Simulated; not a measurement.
# Cu started in the widest void in zincblende AlN, 65 atoms, charge +1, part 2 of 2

PAW. Earlier steps stand in the parts before.

### 5 Single point with HSE06

Input file in.yaml:

```yaml
crystal:
  lattice:
    - [8.755444, 0.000000, 0.000000]
    - [0.000000, 8.755444, 0.000000]
    - [0.000000, 0.000000, 8.755444]
  atoms:
    - { symbol: Al, position: [0.999694, 0.999256, 0.999106] }
    - { symbol: Al, position: [0.999443, 0.999002, 0.500014] }
    - { symbol: Al, position: [0.995862, 0.499340, 0.996181] }
    - { symbol: Al, position: [0.998280, 0.500435, 0.501502] }
    - { symbol: Al, position: [0.499782, 0.995446, 0.996203] }
    - { symbol: Al, position: [0.500886, 0.997809, 0.501516] }
    - { symbol: Al, position: [0.500130, 0.499685, 0.999974] }
    - { symbol: Al, position: [0.514536, 0.514068, 0.523726] }
    - { symbol: Al, position: [0.247897, 0.247450, 0.999178] }
    - { symbol: Al, position: [0.243865, 0.243384, 0.505913] }
    - { symbol: Al, position: [0.249493, 0.753319, 0.996191] }
    - { symbol: Al, position: [0.248042, 0.750245, 0.502000] }
    - { symbol: Al, position: [0.753742, 0.249050, 0.996213] }
    - { symbol: Al, position: [0.750694, 0.247594, 0.502009] }
    - { symbol: Al, position: [0.749708, 0.749270, 0.000341] }
    - { symbol: Al, position: [0.753992, 0.753545, 0.500481] }
    - { symbol: Al, position: [0.248385, 0.997685, 0.248987] }
    - { symbol: Al, position: [0.249865, 0.999008, 0.750515] }
    - { symbol: Al, position: [0.226557, 0.513153, 0.235726] }
    - { symbol: Al, position: [0.248542, 0.500481, 0.751699] }
    - { symbol: Al, position: [0.753673, 0.995525, 0.250109] }
    - { symbol: Al, position: [0.750855, 0.999373, 0.750224] }
    - { symbol: Al, position: [0.750104, 0.499742, 0.249899] }
    - { symbol: Al, position: [0.753882, 0.499432, 0.754245] }
    - { symbol: Al, position: [0.998145, 0.247941, 0.248987] }
    - { symbol: Al, position: [0.999447, 0.249422, 0.750517] }
    - { symbol: Al, position: [0.995945, 0.753242, 0.250110] }
    - { symbol: Al, position: [0.999817, 0.750412, 0.750215] }
    - { symbol: Al, position: [0.513586, 0.226149, 0.235865] }
    - { symbol: Al, position: [0.500931, 0.248094, 0.751702] }
    - { symbol: Al, position: [0.500192, 0.749667, 0.249896] }
    - { symbol: Al, position: [0.499875, 0.753439, 0.754251] }
    - { symbol: N, position: [0.124119, 0.123668, 0.125336] }
    - { symbol: N, position: [0.123161, 0.122721, 0.627086] }
    - { symbol: N, position: [0.115079, 0.634086, 0.115588] }
    - { symbol: N, position: [0.124196, 0.624451, 0.626143] }
    - { symbol: N, position: [0.634484, 0.114688, 0.115633] }
    - { symbol: N, position: [0.624898, 0.123747, 0.626145] }
    - { symbol: N, position: [0.624637, 0.624189, 0.125711] }
    - { symbol: N, position: [0.635083, 0.634639, 0.635615] }
    - { symbol: N, position: [0.373394, 0.372983, 0.123728] }
    - { symbol: N, position: [0.376588, 0.376133, 0.628151] }
    - { symbol: N, position: [0.375055, 0.874182, 0.124506] }
    - { symbol: N, position: [0.375075, 0.874282, 0.626175] }
    - { symbol: N, position: [0.874630, 0.374613, 0.124513] }
    - { symbol: N, position: [0.874731, 0.374634, 0.626166] }
    - { symbol: N, position: [0.875050, 0.874626, 0.123667] }
    - { symbol: N, position: [0.876823, 0.876382, 0.625697] }
    - { symbol: N, position: [0.376238, 0.121540, 0.373833] }
    - { symbol: N, position: [0.375080, 0.123780, 0.875554] }
    - { symbol: N, position: [0.373850, 0.626302, 0.376994] }
    - { symbol: N, position: [0.375077, 0.625319, 0.875731] }
    - { symbol: N, position: [0.874649, 0.123769, 0.375265] }
    - { symbol: N, position: [0.876704, 0.124260, 0.873608] }
    - { symbol: N, position: [0.874737, 0.625347, 0.375343] }
    - { symbol: N, position: [0.875133, 0.626335, 0.875303] }
    - { symbol: N, position: [0.122032, 0.375796, 0.373812] }
    - { symbol: N, position: [0.124219, 0.374638, 0.875555] }
    - { symbol: N, position: [0.124201, 0.874201, 0.375265] }
    - { symbol: N, position: [0.124695, 0.876272, 0.873597] }
    - { symbol: N, position: [0.626713, 0.373390, 0.377000] }
    - { symbol: N, position: [0.625766, 0.374636, 0.875731] }
    - { symbol: N, position: [0.625804, 0.874295, 0.375342] }
    - { symbol: N, position: [0.626769, 0.874703, 0.875316] }
    - { symbol: Cu, position: [0.393489, 0.393187, 0.357376] }
  symmetry: { detect: false }
kpoints:
  mp_grid: { grid: [1, 1, 1], shift: [0.25, 0.25, 0.25] }
hamiltonian:
  xc: hse06
total_charge: 1
scf:
  occupations: { method: fermi_dirac, width: 0.01 }
output:
  forces: true
  eigenvalues: true
  populations: true
  charged_corrections: { epsilon: 8.5 }
  eigenstates: { kpoints: [[0.25, 0.25, 0.25]], e_range: [-6.0, 6.0], localisation: true }
```

Launch:

```bash
$ dft run in.yaml --threads 8 --pin off --max-ram 118750MiB --runs-dir r --events-out ev --progress --plain --backend cuda --devices 0,
```

The log of this run was not kept. Its report gave:

```
                   item             value
            plane waves             13205
               k points                 1
                  bands               202
              electrons               274
         SCF iterations                19
   outer exchange loops                 3
       free energy (eV)       -36216.2523
E at zero smearing (eV)       -36216.2523
      Fermi energy (eV)             9.369
   largest force (eV/Å)  0.193 on atom 51
     monopole term (eV)             0.274
```

Wall time 14 s (1 × NVIDIA GB300 Max-Q with 8 threads of Arm Neoverse-V2, shared host); peak host memory 2.7 GiB.

At the single k point (¼, ¼, ¼) the filled levels end at 7.098 eV and the empty ones begin at 11.641 eV, a spacing of 4.54 eV.

The states next to the gap (eigenstates.tsv), from the top filled level:

```
level (eV)  spin  filling  atoms sharing it  main element  its share  largest atom
     -0.02  both     2.00               5.4             N       0.52   Cu65 (0.38)
      0.00  both     2.00               5.5             N       0.52   Cu65 (0.37)
      4.54  both     0.00              57.2            Al       0.60             –
      4.56  both     0.00              56.6            Al       0.64             –
      4.56  both     0.00              56.7            Al       0.64             –
```

### 6 Results

The summary covers parts 1 to 2.

```
                   level         time  top filled to lowest empty (eV)
      PBEsol, relaxation  4.6 s (GPU)                             2.73
                   HSE06   13 s (GPU)                             4.41
HSE06, at the band's top   14 s (GPU)                             4.54
```

```
                   quantity                             value
                 relaxation  5 recorded steps, 4.29 eV gained
              largest shift                      0.25 Å (Al8)
barrier forwards, backwards                     0.02, 2.04 eV
                       jump                      Cu by 1.89 Å
            band iterations                                 4
    top less start by HSE06                           0.05 eV
```

**What this shows.** The relaxation lowers the energy by 4.29 eV; the largest shift is 0.25 Å (Al8). The PBEsol barrier is 0.02 eV forwards and 2.04 eV back, about 1 times kT at 300 K, without charge corrections. The cell's size and k points aren't converged for it. The top is a first-order saddle. On the same two geometries HSE06 gives 0.05 eV. At the same k points, PBEsol gives a spacing 1.67 eV smaller than the 4.41 eV of HSE06. In a defect cell this spacing can involve defect levels, so it need not be the gap.
